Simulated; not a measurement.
# BrClGaH: the cost of one run

Program: an electronic-structure code, Gaussian basis. Level of theory: PBE0-D4, def2-SVP first, then def2-TZVP. These are calculated values, not measurements.

### Step 1. Starting geometry

The guess: 4 atoms, charge 0, spin multiplicity 1.

Atoms are counted from 1 here; the program's logs count them from 0.

Bond lengths: Ga1–Br2 2.827 Å, Ga1–Cl4 2.463 Å, H3–Cl4 1.399 Å. Angles: Br2–Ga1–Cl4 79.4°, Ga1–Cl4–H3 55.3°.

Geometry (Å):

```mol
BrClGaH
  3D, bonds by distance, orders not assigned

  4  3  0  0  0  0  0  0  0  0999 V2000
    1.4117    0.3808   -0.4207 Ga  0  0
   -1.0201   -0.5582   -1.5134 Br  0  0
   -0.4187   -0.0652    0.3220 H   0  0
    0.0271    0.2425    1.6121 Cl  0  0
  1  2  8  0
  1  4  8  0
  3  4  8  0
M  END
```

Distances that are to change: Br2–H3 1.99 Å, Ga1–Br2 2.83 Å, Ga1–H3 2.03 Å.

### Step 2. Relaxing the guess with the reacting distances held

Input file hold/in.yaml:

```yaml
crystal:
  periodic: [false, false, false]
  atoms:
    - {symbol: Ga, position_ang: [1.411700, 0.380800, -0.420700]}
    - {symbol: Br, position_ang: [-1.020100, -0.558200, -1.513400]}
    - {symbol: H, position_ang: [-0.418700, -0.065200, 0.322000]}
    - {symbol: Cl, position_ang: [0.027100, 0.242500, 1.612100]}
basis:
  gaussian: {orbitals: def2-SVP}
hamiltonian: {xc: pbe0, dispersion: d4}
relax: {f_tol: 0.08, max_steps: 120, escape_saddle: false, constraints: [{distance: [1, 2]}, {distance: [0, 1]}, {distance: [0, 2]}]}
```

Launch:

```
$ dft run in.yaml --threads 2 --pin off --events-out ev --progress --plain --max-ram 4352MiB
```

**Question.** How long does this run take on 2 threads of Intel Xeon Platinum 8375C at 2.90GHz, shared host?

About 11 s.
